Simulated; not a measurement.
# Filling a jellium sphere with rs = 5.95 bohr: electrons 1 to 9

Which level does each new electron take in a jellium sphere with rs = 5.95 bohr, and at which counts is the cluster hardest to charge further? Each count tries a few candidate levels and keeps the lowest. The background charge grows with the count, so each cluster is neutral; its cation and anion are computed too.

The numbers are computed with a radial solver (version 2): non-relativistic spin-polarised Kohn-Sham, LDA (Slater exchange, Perdew-Wang correlation), spherically averaged shells.

### Step 1. The system

```
well                     : a jellium sphere with rs = 5.95 bohr
functional               : LDA (Slater exchange, Perdew-Wang correlation)
levels                   : named by radial order: 1s, 1p, 1d, 2s, 1f and so on
units                    : hartree and bohr; summary energies in eV
configuration carried in : none
```

### Step 2. Electron number 1

Trying: add 1s up. Settings of this run:

```ini
kind = jellium
xc = PW
rs = 5.95  # bohr
electrons = 1
background = 1  # e
configuration = 1s(up 1, down 0)
```

Command:

```bash
$ python run_model.py task.json out
```

task.json names the series; the program runs every candidate in turn, and a move starts from the lowest state found so far. In the records, mag is the spin moment and err the last SCF error.

The program writes no log. Results of the run, from its result record (rounded, main fields):

```text
status: converged
energy_total [hartree]: -0.0499159632
energy_kinetic [hartree]: 0.0420814
energy_external [hartree]: -0.1942831
energy_hartree [hartree]: 0.09519413
energy_xc [hartree]: -0.09374873
energy_background [hartree]: 0.1008403
orbitals [level, occupation, hartree, mean radius in bohr]:
  - ["1s up", 1, -0.0849731, 4.75385]
r2_mean [bohr^2]: 27.10108
mag [bohr magneton]: 1
err: 3.5e-10
spill_out [electrons]: 0.2571165
```

Lowest: 1s(up 1, down 0).

### Step 3. Electron number 2

Trying: add 1s down. Settings of this run:

```ini
kind = jellium
xc = PW
rs = 5.95  # bohr
electrons = 2
background = 2  # e
configuration = 1s2
```

The program writes no log. Results of the run, from its result record (rounded, main fields):

```text
status: converged
energy_total [hartree]: -0.11718438
energy_kinetic [hartree]: 0.0617671
energy_external [hartree]: -0.6359689
energy_hartree [hartree]: 0.3213637
energy_xc [hartree]: -0.1844944
energy_background [hartree]: 0.3201481
orbitals [level, occupation, hartree, mean radius in bohr]:
  - ["1s up", 1, -0.0855555, 5.6037]
  - ["1s down", 1, -0.0855555, 5.6037]
r2_mean [bohr^2]: 36.77504
mag [bohr magneton]: 0
err: 1.4e-09
spill_out [electrons]: 0.3898898
alpha [bohr^3]: 576.7833
```

Trying: add 1p up. Changed: configuration = 1s(up 1, down 0) 1p(up 1, down 0).

Result:

```text
status: converged
energy_total [hartree]: -0.0874956519
energy_kinetic [hartree]: 0.0925112
energy_external [hartree]: -0.6102982
energy_hartree [hartree]: 0.2937809
energy_xc [hartree]: -0.1836377
energy_background [hartree]: 0.3201481
orbitals [level, occupation, hartree, mean radius in bohr]:
  - ["1s up", 1, -0.108944, 5.24155]
  - ["1p up", 1, -0.0625058, 7.01847]
r2_mean [bohr^2]: 43.7319
mag [bohr magneton]: 2
err: 1.8e-09
spill_out [electrons]: 0.5287222
```

The cation, at the same background. Changed: electrons = 1, configuration = 1s(up 0, down 1).

Result:

```text
status: converged
energy_total [hartree]: 0.0245110795
energy_kinetic [hartree]: 0.04805866
energy_external [hartree]: -0.345368
energy_hartree [hartree]: 0.1008837
energy_xc [hartree]: -0.09921133
energy_background [hartree]: 0.3201481
orbitals [level, occupation, hartree, mean radius in bohr]:
  - ["1s down", 1, -0.225892, 4.46366]
r2_mean [bohr^2]: 23.45559
mag [bohr magneton]: -1
err: 3.5e-10
spill_out [electrons]: 0.06465276
```

The anion, at the same background (1s2 1p(up 1, down 0)): an occupied level came out unbound, so its energy isn't used.

| candidate | configuration | above the lowest (eV) |
| --- | --- | --- |
| add 1s down | 1s2 | lowest |
| add 1p up | 1s(up 1, down 0) 1p(up 1, down 0) | 0.808 |

Kept: 1s2.

### Step 4. Electron number 3

Trying: add 1p up. Settings of this run:

```ini
kind = jellium
xc = PW
rs = 5.95  # bohr
electrons = 3
background = 3  # e
configuration = 1s2 1p(up 1, down 0)
```

The program writes no log. Results of the run, from its result record (rounded, main fields):

```text
status: converged
energy_total [hartree]: -0.16402664
energy_kinetic [hartree]: 0.1033806
energy_external [hartree]: -1.238103
energy_hartree [hartree]: 0.6151753
energy_xc [hartree]: -0.2737484
energy_background [hartree]: 0.6292691
orbitals [level, occupation, hartree, mean radius in bohr]:
  - ["1s up", 1, -0.101056, 6.06055]
  - ["1p up", 1, -0.0658906, 7.61155]
  - ["1s down", 1, -0.0933878, 6.04225]
r2_mean [bohr^2]: 49.60725
mag [bohr magneton]: 1
err: 1.1e-09
spill_out [electrons]: 0.6035058
```

Trying: add 2s up. Changed: configuration = 1s2 2s(up 1, down 0).

Result:

```text
status: converged
energy_total [hartree]: -0.124456815
energy_kinetic [hartree]: 0.101682
energy_external [hartree]: -1.166308
energy_hartree [hartree]: 0.5593267
energy_xc [hartree]: -0.2484264
energy_background [hartree]: 0.6292691
orbitals [level, occupation, hartree, mean radius in bohr]:
  - ["1s up", 1, -0.116197, 5.81298]
  - ["2s up", 1, -0.0414971, 10.6429]
  - ["1s down", 1, -0.111405, 5.95489]
r2_mean [bohr^2]: 72.04263
mag [bohr magneton]: 1
err: 9.3e-10
spill_out [electrons]: 1.002189
```

The cation, at the same background. Changed: electrons = 2, configuration = 1s2.

Result:

```text
status: converged
energy_total [hartree]: -0.05222028
energy_kinetic [hartree]: 0.0679506
energy_external [hartree]: -0.8912263
energy_hartree [hartree]: 0.3325466
energy_xc [hartree]: -0.1907602
energy_background [hartree]: 0.6292691
orbitals [level, occupation, hartree, mean radius in bohr]:
  - ["1s up", 1, -0.202976, 5.39909]
  - ["1s down", 1, -0.202976, 5.39909]
r2_mean [bohr^2]: 33.68539
mag [bohr magneton]: 0
err: 1.5e-09
spill_out [electrons]: 0.1504804
```

The anion, at the same background (1s2 1p(up 2, down 0)): an occupied level came out unbound, so its energy isn't used.

| candidate | configuration | above the lowest (eV) |
| --- | --- | --- |
| add 1p up | 1s2 1p(up 1, down 0) | lowest |
| add 2s up | 1s2 2s(up 1, down 0) | 1.08 |

Kept: 1s2 1p(up 1, down 0).

### Step 5. 4 electrons

Trying: add 1p up. Settings of this run:

```ini
kind = jellium
xc = PW
rs = 5.95  # bohr
electrons = 4
background = 4  # e
configuration = 1s2 1p(up 2, down 0)
```

The program writes no log. Results of the run, from its result record (rounded, main fields):

```text
status: converged
energy_total [hartree]: -0.225454747
energy_kinetic [hartree]: 0.1410824
energy_external [hartree]: -2.008302
energy_hartree [hartree]: 0.9987753
energy_xc [hartree]: -0.3734178
energy_background [hartree]: 1.016407
orbitals [level, occupation, hartree, mean radius in bohr]:
  - ["1s up", 1, -0.107596, 6.49372]
  - ["1p up", 2, -0.0768766, 7.8828]
  - ["1s down", 1, -0.0946265, 6.49787]
r2_mean [bohr^2]: 58.24829
mag [bohr magneton]: 2
err: 1.4e-10
spill_out [electrons]: 0.7222671
```

Trying: add 1p down. Changed: configuration = 1s2 1p(up 1, down 1).

Result:

```text
status: converged
energy_total [hartree]: -0.219100527
energy_kinetic [hartree]: 0.1390021
energy_external [hartree]: -2.003568
energy_hartree [hartree]: 0.994146
energy_xc [hartree]: -0.3650872
energy_background [hartree]: 1.016407
orbitals [level, occupation, hartree, mean radius in bohr]:
  - ["1s up", 1, -0.103013, 6.48286]
  - ["1p up", 1, -0.072212, 7.96509]
  - ["1s down", 1, -0.103013, 6.48286]
  - ["1p down", 1, -0.072212, 7.96509]
r2_mean [bohr^2]: 58.93482
mag [bohr magneton]: 0
err: 9.4e-11
spill_out [electrons]: 0.7457659
```

Trying: add 1d up. Changed: configuration = 1s2 1p(up 1, down 0) 1d(up 1, down 0).

Result:

```text
status: converged
energy_total [hartree]: -0.18866242
energy_kinetic [hartree]: 0.1630471
energy_external [hartree]: -1.973074
energy_hartree [hartree]: 0.9646105
energy_xc [hartree]: -0.3596532
energy_background [hartree]: 1.016407
orbitals [level, occupation, hartree, mean radius in bohr]:
  - ["1s up", 1, -0.115126, 6.39103]
  - ["1p up", 1, -0.0834281, 7.83396]
  - ["1d up", 1, -0.0464001, 9.31252]
  - ["1s down", 1, -0.10422, 6.25659]
r2_mean [bohr^2]: 63.37139
mag [bohr magneton]: 2
err: 1.1e-10
spill_out [electrons]: 0.8861561
```

Trying: move 1p up to 1p down: the same state as a run above.

The cation, at the same background. Changed: electrons = 3, configuration = 1s2 1p(up 1, down 0).

Result:

```text
status: converged
energy_total [hartree]: -0.103267712
energy_kinetic [hartree]: 0.1127575
energy_external [hartree]: -1.583209
energy_hartree [hartree]: 0.6328895
energy_xc [hartree]: -0.2821126
energy_background [hartree]: 1.016407
orbitals [level, occupation, hartree, mean radius in bohr]:
  - ["1s up", 1, -0.205441, 5.95339]
  - ["1p up", 1, -0.168891, 7.2368]
  - ["1s down", 1, -0.197184, 5.93212]
r2_mean [bohr^2]: 46.04951
mag [bohr magneton]: 1
err: 1.6e-09
spill_out [electrons]: 0.2894637
```

The anion, at the same background (1s2 1p(up 3, down 0)): an occupied level came out unbound, so its energy isn't used.

| candidate | configuration | above the lowest (eV) |
| --- | --- | --- |
| add 1p up | 1s2 1p(up 2, down 0) | lowest |
| add 1p down | 1s2 1p(up 1, down 1) | 0.173 |
| add 1d up | 1s2 1p(up 1, down 0) 1d(up 1, down 0) | 1.00 |
| move 1p up to 1p down | 1s2 1p(up 1, down 1) | 0.173 |

Kept: 1s2 1p(up 2, down 0).

From the same record, its empty bound levels (hartree) and its density (bohr, e/bohr³):

```text
empty: [["1d up", -0.040284], ["2s up", -0.029765], ["1f up", -0.0038501], ["1p down", -0.064014], ["1d down", -0.029561], ["2s down", -0.023655]]
r: [0.3053, 1.072, 1.84, 2.607, 3.374, 4.141, 4.908, 5.675, 6.442, 7.209, 7.976, 8.744, 9.511, 10.28, 11.04, 11.81, 12.58, 13.35, 14.11, 14.88]
n: [0.001358, 0.001384, 0.001433, 0.00149, 0.001536, 0.001547, 0.001501, 0.001384, 0.001201, 0.0009721, 0.0007297, 0.0005071, 0.0003281, 0.0001998, 0.0001169, 6.561e-05, 3.583e-05, 1.915e-05, 1.015e-05, 5.272e-06]
```

### Step 6. 5 electrons

Trying: add 1p up. Settings of this run:

```ini
kind = jellium
xc = PW
rs = 5.95  # bohr
electrons = 5
background = 5  # e
configuration = 1s2 1p(up 3, down 0)
```

The program writes no log. Results of the run, from its result record (rounded, main fields):

```text
status: converged
energy_total [hartree]: -0.295915062
energy_kinetic [hartree]: 0.1738757
energy_external [hartree]: -2.926452
energy_hartree [hartree]: 1.459845
energy_xc [hartree]: -0.4774788
energy_background [hartree]: 1.474295
orbitals [level, occupation, hartree, mean radius in bohr]:
  - ["1s up", 1, -0.110743, 6.90412]
  - ["1p up", 3, -0.083568, 8.20028]
  - ["1s down", 1, -0.0940542, 6.94134]
r2_mean [bohr^2]: 65.79545
mag [bohr magneton]: 3
err: 6.4e-10
spill_out [electrons]: 0.8076118
```

Trying: add 1p down. Changed: configuration = 1s2 1p(up 2, down 1).

Result:

```text
status: converged
energy_total [hartree]: -0.285099215
energy_kinetic [hartree]: 0.1709179
energy_external [hartree]: -2.918798
energy_hartree [hartree]: 1.452223
energy_xc [hartree]: -0.4637363
energy_background [hartree]: 1.474295
orbitals [level, occupation, hartree, mean radius in bohr]:
  - ["1s up", 1, -0.107736, 6.88873]
  - ["1p up", 2, -0.0804327, 8.25263]
  - ["1s down", 1, -0.102281, 6.9054]
  - ["1p down", 1, -0.075113, 8.34854]
r2_mean [bohr^2]: 66.625
mag [bohr magneton]: 1
err: 6.2e-10
spill_out [electrons]: 0.8415438
```

Trying: add 1d up. Changed: configuration = 1s2 1p(up 2, down 0) 1d(up 1, down 0).

Result:

```text
status: converged
energy_total [hartree]: -0.261746823
energy_kinetic [hartree]: 0.1972889
energy_external [hartree]: -2.896032
energy_hartree [hartree]: 1.429251
energy_xc [hartree]: -0.466549
energy_background [hartree]: 1.474295
orbitals [level, occupation, hartree, mean radius in bohr]:
  - ["1s up", 1, -0.11641, 6.81185]
  - ["1p up", 2, -0.0884878, 8.14617]
  - ["1d up", 1, -0.054091, 9.43361]
  - ["1s down", 1, -0.101102, 6.71901]
r2_mean [bohr^2]: 69.02449
mag [bohr magneton]: 3
err: 3.5e-10
spill_out [electrons]: 0.9283818
```

The cation, at the same background. Changed: electrons = 4, configuration = 1s2 1p(up 2, down 0).

Result:

```text
status: converged
energy_total [hartree]: -0.168586618
energy_kinetic [hartree]: 0.1508914
energy_external [hartree]: -2.431371
energy_hartree [hartree]: 1.019899
energy_xc [hartree]: -0.3823004
energy_background [hartree]: 1.474295
orbitals [level, occupation, hartree, mean radius in bohr]:
  - ["1s up", 1, -0.203699, 6.43022]
  - ["1p up", 2, -0.172365, 7.64226]
  - ["1s down", 1, -0.190144, 6.42205]
r2_mean [bohr^2]: 55.23637
mag [bohr magneton]: 2
err: 1.5e-10
spill_out [electrons]: 0.3854245
```

The anion, at the same background (1s2 1p(up 3, down 1)): an occupied level came out unbound, so its energy isn't used.

| candidate | configuration | above the lowest (eV) |
| --- | --- | --- |
| add 1p up | 1s2 1p(up 3, down 0) | lowest |
| add 1p down | 1s2 1p(up 2, down 1) | 0.294 |
| add 1d up | 1s2 1p(up 2, down 0) 1d(up 1, down 0) | 0.930 |

Lowest: 1s2 1p(up 3, down 0).

### Step 7. N = 6

Trying: add 1p down. Settings of this run:

```ini
kind = jellium
xc = PW
rs = 5.95  # bohr
electrons = 6
background = 6  # e
configuration = 1s2 1p(up 3, down 1)
```

The program writes no log. Results of the run, from its result record (rounded, main fields):

```text
status: converged
energy_total [hartree]: -0.3582002
energy_kinetic [hartree]: 0.1992132
energy_external [hartree]: -3.970123
energy_hartree [hartree]: 1.981108
energy_xc [hartree]: -0.5662032
energy_background [hartree]: 1.997805
orbitals [level, occupation, hartree, mean radius in bohr]:
  - ["1s up", 1, -0.110309, 7.26913]
  - ["1p up", 3, -0.0858069, 8.55948]
  - ["1s down", 1, -0.100748, 7.31133]
  - ["1p down", 1, -0.0765132, 8.73267]
r2_mean [bohr^2]: 73.68375
mag [bohr magneton]: 2
err: 3.8e-10
spill_out [electrons]: 0.9183604
```

Trying: add 1d up. Changed: configuration = 1s2 1p(up 3, down 0) 1d(up 1, down 0).

Result:

```text
status: converged
energy_total [hartree]: -0.340650477
energy_kinetic [hartree]: 0.2261209
energy_external [hartree]: -3.952844
energy_hartree [hartree]: 1.963084
energy_xc [hartree]: -0.5748158
energy_background [hartree]: 1.997805
orbitals [level, occupation, hartree, mean radius in bohr]:
  - ["1s up", 1, -0.116808, 7.20412]
  - ["1p up", 3, -0.0918643, 8.47228]
  - ["1d up", 1, -0.0600055, 9.65156]
  - ["1s down", 1, -0.0984031, 7.15361]
r2_mean [bohr^2]: 75.10571
mag [bohr magneton]: 4
err: 5.3e-10
spill_out [electrons]: 0.9717229
```

Trying: add 1d down. Changed: configuration = 1s2 1p(up 3, down 0) 1d(up 0, down 1).

Result:

```text
status: converged
energy_total [hartree]: -0.328288385
energy_kinetic [hartree]: 0.2215388
energy_external [hartree]: -3.941289
energy_hartree [hartree]: 1.952165
energy_xc [hartree]: -0.5585073
energy_background [hartree]: 1.997805
orbitals [level, occupation, hartree, mean radius in bohr]:
  - ["1s up", 1, -0.116164, 7.08864]
  - ["1p up", 3, -0.0903833, 8.42333]
  - ["1s down", 1, -0.104453, 7.29035]
  - ["1d down", 1, -0.050205, 10.0677]
r2_mean [bohr^2]: 76.29722
mag [bohr magneton]: 2
err: 5.2e-10
spill_out [electrons]: 1.023919
```

Trying: move 1p up to 1p down. Changed: configuration = 1s2 1p(up 2, down 2).

Result:

```text
status: converged
energy_total [hartree]: -0.353586147
energy_kinetic [hartree]: 0.1981214
energy_external [hartree]: -3.967055
energy_hartree [hartree]: 1.978006
energy_xc [hartree]: -0.5604635
energy_background [hartree]: 1.997805
orbitals [level, occupation, hartree, mean radius in bohr]:
  - ["1s up", 1, -0.106441, 7.27763]
  - ["1p up", 2, -0.0819865, 8.62761]
  - ["1s down", 1, -0.106441, 7.27763]
  - ["1p down", 2, -0.0819865, 8.62761]
r2_mean [bohr^2]: 73.94516
mag [bohr magneton]: 0
err: 1.4e-10
spill_out [electrons]: 0.9305283
```

The cation, at the same background. Changed: electrons = 5, configuration = 1s2 1p(up 3, down 0).

Result:

```text
status: converged
energy_total [hartree]: -0.242179376
energy_kinetic [hartree]: 0.183555
energy_external [hartree]: -3.420377
energy_hartree [hartree]: 1.483356
energy_xc [hartree]: -0.4865176
energy_background [hartree]: 1.997805
orbitals [level, occupation, hartree, mean radius in bohr]:
  - ["1s up", 1, -0.200829, 6.8631]
  - ["1p up", 3, -0.173357, 8.02715]
  - ["1s down", 1, -0.183632, 6.87948]
r2_mean [bohr^2]: 63.23092
mag [bohr magneton]: 3
err: 4.3e-10
spill_out [electrons]: 0.4636033
```

The anion, at the same background. Changed: electrons = 7, configuration = 1s2 1p(up 3, down 2).

Result:

```text
status: converged
energy_total [hartree]: -0.397176318
energy_kinetic [hartree]: 0.2056137
energy_external [hartree]: -4.466775
energy_hartree [hartree]: 2.508313
energy_xc [hartree]: -0.6421331
energy_background [hartree]: 1.997805
orbitals [level, occupation, hartree, mean radius in bohr]:
  - ["1s up", 1, -0.0287632, 7.64548]
  - ["1p up", 3, -0.0066049, 9.18672]
  - ["1s down", 1, -0.0246613, 7.68661]
  - ["1p down", 2, -0.002743, 9.31583]
r2_mean [bohr^2]: 85.96983
mag [bohr magneton]: 1
err: 2.1e-11
spill_out [electrons]: 1.589693
```

| candidate | configuration | above the lowest (eV) |
| --- | --- | --- |
| add 1p down | 1s2 1p(up 3, down 1) | lowest |
| add 1d up | 1s2 1p(up 3, down 0) 1d(up 1, down 0) | 0.478 |
| add 1d down | 1s2 1p(up 3, down 0) 1d(up 0, down 1) | 0.814 |
| move 1p up to 1p down | 1s2 1p(up 2, down 2) | 0.126 |

Kept: 1s2 1p(up 3, down 1).

### Step 8. Electron number 7

Trying: add 1p down. Settings of this run:

```ini
kind = jellium
xc = PW
rs = 5.95  # bohr
electrons = 7
background = 7  # e
configuration = 1s2 1p(up 3, down 2)
```

The program writes no log. Results of the run, from its result record (rounded, main fields):

```text
status: converged
energy_total [hartree]: -0.42803222
energy_kinetic [hartree]: 0.2227693
energy_external [hartree]: -5.142778
energy_hartree [hartree]: 2.569833
energy_xc [hartree]: -0.6608961
energy_background [hartree]: 2.583039
orbitals [level, occupation, hartree, mean radius in bohr]:
  - ["1s up", 1, -0.108914, 7.6255]
  - ["1p up", 3, -0.0866653, 8.91657]
  - ["1s down", 1, -0.104733, 7.65098]
  - ["1p down", 2, -0.0826205, 8.99564]
r2_mean [bohr^2]: 80.76345
mag [bohr magneton]: 1
err: 1e-09
spill_out [electrons]: 1.005322
```

Trying: add 1d up. Changed: configuration = 1s2 1p(up 3, down 1) 1d(up 1, down 0).

Result:

```text
status: converged
energy_total [hartree]: -0.40696607
energy_kinetic [hartree]: 0.2474656
energy_external [hartree]: -5.123673
energy_hartree [hartree]: 2.549849
energy_xc [hartree]: -0.6636468
energy_background [hartree]: 2.583039
orbitals [level, occupation, hartree, mean radius in bohr]:
  - ["1s up", 1, -0.115233, 7.55734]
  - ["1p up", 3, -0.0925839, 8.82572]
  - ["1d up", 1, -0.0632073, 9.96328]
  - ["1s down", 1, -0.103512, 7.50174]
  - ["1p down", 1, -0.0804951, 8.97265]
r2_mean [bohr^2]: 82.09307
mag [bohr magneton]: 3
err: 6.2e-10
spill_out [electrons]: 1.059552
```

Trying: add 1d down. Changed: configuration = 1s2 1p(up 3, down 1) 1d(up 0, down 1).

Result:

```text
status: converged
energy_total [hartree]: -0.399737674
energy_kinetic [hartree]: 0.2451125
energy_external [hartree]: -5.117378
energy_hartree [hartree]: 2.543816
energy_xc [hartree]: -0.6543278
energy_background [hartree]: 2.583039
orbitals [level, occupation, hartree, mean radius in bohr]:
  - ["1s up", 1, -0.113562, 7.45]
  - ["1p up", 3, -0.0902329, 8.78903]
  - ["1s down", 1, -0.107805, 7.62025]
  - ["1p down", 1, -0.0855097, 8.98745]
  - ["1d down", 1, -0.0571893, 10.1919]
r2_mean [bohr^2]: 82.61513
mag [bohr magneton]: 1
err: 3.2e-10
spill_out [electrons]: 1.08681
```

The cation, at the same background. Changed: electrons = 6, configuration = 1s2 1p(up 3, down 1).

Result:

```text
status: converged
energy_total [hartree]: -0.306531424
energy_kinetic [hartree]: 0.2090382
energy_external [hartree]: -4.53128
energy_hartree [hartree]: 2.008038
energy_xc [hartree]: -0.5753661
energy_background [hartree]: 2.583039
orbitals [level, occupation, hartree, mean radius in bohr]:
  - ["1s up", 1, -0.195372, 7.24413]
  - ["1p up", 3, -0.170735, 8.42]
  - ["1s down", 1, -0.185636, 7.27213]
  - ["1p down", 1, -0.16116, 8.55204]
r2_mean [bohr^2]: 71.25583
mag [bohr magneton]: 2
err: 8.7e-10
spill_out [electrons]: 0.5599024
```

The anion, at the same background. Changed: electrons = 8, configuration = 1s2 1p6.

Result:

```text
status: converged
energy_total [hartree]: -0.473654408
energy_kinetic [hartree]: 0.228451
energy_external [hartree]: -5.703008
energy_hartree [hartree]: 3.159463
energy_xc [hartree]: -0.7415992
energy_background [hartree]: 2.583039
orbitals [level, occupation, hartree, mean radius in bohr]:
  - ["1s up", 1, -0.0300801, 7.98559]
  - ["1p up", 3, -0.00977255, 9.49362]
  - ["1s down", 1, -0.0300801, 7.98559]
  - ["1p down", 3, -0.00977255, 9.49362]
r2_mean [bohr^2]: 91.80062
mag [bohr magneton]: 0
err: 1.2e-11
spill_out [electrons]: 1.646956
```

| candidate | configuration | above the lowest (eV) |
| --- | --- | --- |
| add 1p down | 1s2 1p(up 3, down 2) | lowest |
| add 1d up | 1s2 1p(up 3, down 1) 1d(up 1, down 0) | 0.573 |
| add 1d down | 1s2 1p(up 3, down 1) 1d(up 0, down 1) | 0.770 |

Kept: 1s2 1p(up 3, down 2).

[end of part 1 of 2]
